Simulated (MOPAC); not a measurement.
**C2H7OSb (SMILES C[O][SbH][CH3]): PM7-**

Aim: the energy change on altering one bond length of C2H7OSb at PM7-, from 2 runs. 

Program for the calculation: MOPAC 23.2.5.

7 further runs of the same task are left out: 7 set aside as unsound or not needed.

## (1) The structure to begin with

C2H7OSb: 11 atoms, total charge 0, spin state singlet. As SMILES, `C[O][SbH][CH3]`. The shape comes from GFN2-xTB, which is rough for such elements, and wasn't checked as a minimum. This is one conformer, not always the lowest.

Bond lengths: C1–O2 1.394 Å, O2–Sb3 2.005 Å, Sb3–C4 2.173 Å, C1–H5 1.095 Å, C1–H6 1.092 Å, C1–H7 1.095 Å, Sb3–H8 1.693 Å, C4–H9 1.085 Å, C4–H10 1.084 Å, C4–H11 1.084 Å. Some angles: C1–O2–Sb3 120.4°, O2–Sb3–C4 94.3°, O2–C1–H5 112.1°, O2–C1–H6 106.8°, O2–C1–H7 112.4°, O2–Sb3–H8 85.3°, C4–Sb3–H8 91.7°, Sb3–C4–H9 110.3°, Sb3–C4–H10 109.7°, Sb3–C4–H11 108.2°.

## (2) Energy and gradient at PM7-

mol.xyz reads:

```xyz
11

C     -1.465890     1.288150     0.084660
O     -0.770000     0.420240     0.923950
Sb    -0.340080    -1.443490     0.323890
C      1.553830    -0.889820    -0.587470
H     -0.895840     1.534970    -0.816860
H     -1.633640     2.206980     0.650020
H     -2.438460     0.886460    -0.217640
H      0.385100    -1.617560     1.844190
H      1.397380    -0.559330    -1.608760
H      2.221390    -1.743330    -0.589490
H      1.986220    -0.083280    -0.006510
```

job.py reads:

```python
from ase.calculators.mopac import MOPAC
from ase.io import read

atoms = read("mol.xyz")
mopac = MOPAC(label="job", method="PM7-", task="1SCF GRADIENTS AUX(PRECISION=6) THREADS=1")
atoms.calc = mopac
e = atoms.get_potential_energy()
print("E =", round(e, 6), "eV")
print("forces (eV/A):")
for sym, f in zip(atoms.get_chemical_symbols(), atoms.get_forces()):
    print(f"{sym:2s} {f[0]:10.5f} {f[1]:10.5f} {f[2]:10.5f}")
print("dipole (e A):", atoms.get_dipole_moment().round(4))
homo, lumo = mopac.get_homo_lumo_levels()
print(f"HOMO {homo:.3f} eV, LUMO {lumo:.3f} eV, gap {lumo - homo:.3f} eV")
```

Started as:

```sh
export ASE_MOPAC_COMMAND="mopac PREFIX.mop > /dev/null 2>&1"
python job.py
```

The log of the run:

```text
E = -0.446061 eV
forces (eV/A):
C    -0.28382    0.30286   -0.36208
O    -0.18740    0.25642   -0.00528
Sb    0.32703   -0.67826   -0.47486
C    -1.16440   -0.50787    0.31833
H     0.23485    0.24225   -0.19242
H     0.04355    0.24216    0.33700
H    -0.38726    0.00410    0.02685
H     0.30448   -0.27809    0.76099
H     0.14010    0.23641   -0.53663
H     0.54161   -0.33252   -0.08148
H     0.43126    0.51252    0.20958
dipole (e A): [-0.102  -0.3369 -0.4572]
HOMO -9.553 eV, LUMO 0.303 eV, gap 9.856 eV
```

The calculator wrote job.mop:

```
PM7- 1SCF GRADIENTS AUX(PRECISION=6) THREADS=1 DISP RELSCF=0.0001 
Title: ASE calculation

 C  -1.46589 1 1.28815 1 0.08466 1
 O  -0.77 1 0.42024 1 0.92395 1
 Sb -0.34008 1 -1.44349 1 0.32389 1
 C  1.55383 1 -0.88982 1 -0.58747 1
 H  -0.89584 1 1.53497 1 -0.81686 1
 H  -1.63364 1 2.20698 1 0.65002 1
 H  -2.43846 1 0.88646 1 -0.21764 1
 H  0.3851 1 -1.61756 1 1.84419 1
 H  1.39738 1 -0.55933 1 -1.60876 1
 H  2.22139 1 -1.74333 1 -0.58949 1
 H  1.98622 1 -0.08328 1 -0.00651 1
```

It took 0.78 s on 1 thread of Intel Xeon Platinum 8259CL at 2.50GHz (Skylake/Cascade Lake), shared host.

## (3) The distorted shape at the same level

mol.xyz reads:

```xyz
11

C     -1.298078     0.368978    -0.480910
O     -0.602188    -0.498932     0.358380
Sb    -0.172268    -2.362662    -0.241680
C      1.721642    -1.808992    -1.153040
H     -0.728028     0.615798    -1.382430
H     -1.633640     2.206980     0.650020
H     -2.270648    -0.032712    -0.783210
H      0.552912    -2.536732     1.278620
H      1.565192    -1.478502    -2.174330
H      2.389202    -2.662502    -1.155060
H      2.154032    -1.002452    -0.572080
```

run.py reads:

```python
from ase.calculators.mopac import MOPAC
from ase.io import read

molecule = read("mol.xyz")
pm = MOPAC(label="job", method="PM7-", task="1SCF GRADIENTS AUX(PRECISION=6) THREADS=1", charge=0)
molecule.calc = pm
energy = molecule.get_potential_energy()
print("E =", round(energy, 6), "eV")
print("forces (eV/A):")
for sym, f in zip(molecule.get_chemical_symbols(), molecule.get_forces()):
    print(f"{sym:2s} {f[0]:10.5f} {f[1]:10.5f} {f[2]:10.5f}")
print("dipole (e A):", molecule.get_dipole_moment().round(4))
homo, lumo = pm.get_homo_lumo_levels()
print(f"HOMO {homo:.3f} eV, LUMO {lumo:.3f} eV, gap {lumo - homo:.3f} eV")
print("heat of formation (kcal/mol): %.4f" % (pm.get_final_heat_of_formation() / 0.0433641153))
```

Started as:

```sh
export ASE_MOPAC_COMMAND="mopac PREFIX.mop > /dev/null 2>&1"
python run.py
```

The log of the run:

```text
E = 4.528493 eV
forces (eV/A):
C    -0.01240    1.13237    1.21808
O    -1.04639    1.76357   -0.58186
Sb    0.27225   -0.52143   -0.43454
C    -1.14946   -0.51005    0.31529
H     0.05412    0.90135    0.55352
H     0.74057   -3.67376   -2.08852
H    -0.27579    0.78301    0.65810
H     0.31225   -0.29146    0.76802
H     0.13598    0.23878   -0.53705
H     0.54251   -0.33680   -0.08093
H     0.42634    0.51442    0.20988
dipole (e A): [-0.1081 -0.2276 -0.3691]
HOMO -8.069 eV, LUMO -0.143 eV, gap 7.927 eV
heat of formation (kcal/mol): 104.4295
```

The calculator wrote job.mop:

```
PM7- 1SCF GRADIENTS AUX(PRECISION=6) THREADS=1 DISP RELSCF=0.0001 
Title: ASE calculation

 C  -1.298078 1 0.368978 1 -0.48091 1
 O  -0.602188 1 -0.498932 1 0.35838 1
 Sb -0.172268 1 -2.362662 1 -0.24168 1
 C  1.721642 1 -1.808992 1 -1.15304 1
 H  -0.728028 1 0.615798 1 -1.38243 1
 H  -1.63364 1 2.20698 1 0.65002 1
 H  -2.270648 1 -0.032712 1 -0.78321 1
 H  0.552912 1 -2.536732 1 1.27862 1
 H  1.565192 1 -1.478502 1 -2.17433 1
 H  2.389202 1 -2.662502 1 -1.15506 1
 H  2.154032 1 -1.002452 1 -0.57208 1
```

It took 0.79 s on 1 thread of Intel Xeon Platinum 8259CL at 2.50GHz (Skylake/Cascade Lake), shared host.

## (4) Summary of results

Level: PM7-.

| quantity | value |
| --- | --- |
| first shape: total energy | -27.81280 Eh |
| first shape: dipole moment | 2.77 D |
| first shape: HOMO energy | -9.55 eV |
| first shape: LUMO energy | 0.30 eV |
| first shape: HOMO–LUMO gap | 9.86 eV |
| first shape: heat of formation at this unrelaxed shape | -10.3 kcal/mol |
| first shape: largest force on an atom | 1.310 eV/Å |
| distorted shape: total energy | -27.62999 Eh |
| distorted shape: dipole moment | 2.15 D |
| distorted shape: HOMO energy | -8.07 eV |
| distorted shape: LUMO energy | -0.14 eV |
| distorted shape: HOMO–LUMO gap | 7.93 eV |
| distorted shape: heat of formation at this unrelaxed shape | 104.4 kcal/mol |
| distorted shape: largest force on an atom | 4.290 eV/Å |
| energy change with the C1–H6 bond stretched from 1.092 to 2.184 Å | 4.975 eV |

In words: One bond (distorted shape) is far stretched, which a spin-restricted single reference describes badly. With the C1–H6 bond stretched from 1.092 to 2.184 Å the energy rises by 4.97 eV (480 kJ/mol). The first shape isn't relaxed at this level, so the change isn't measured from a minimum. A restricted reference can't describe the breaking bond well at this length. The largest force (first shape) is 1.31 eV/Å: the shape isn't a stationary point for this species at this level.
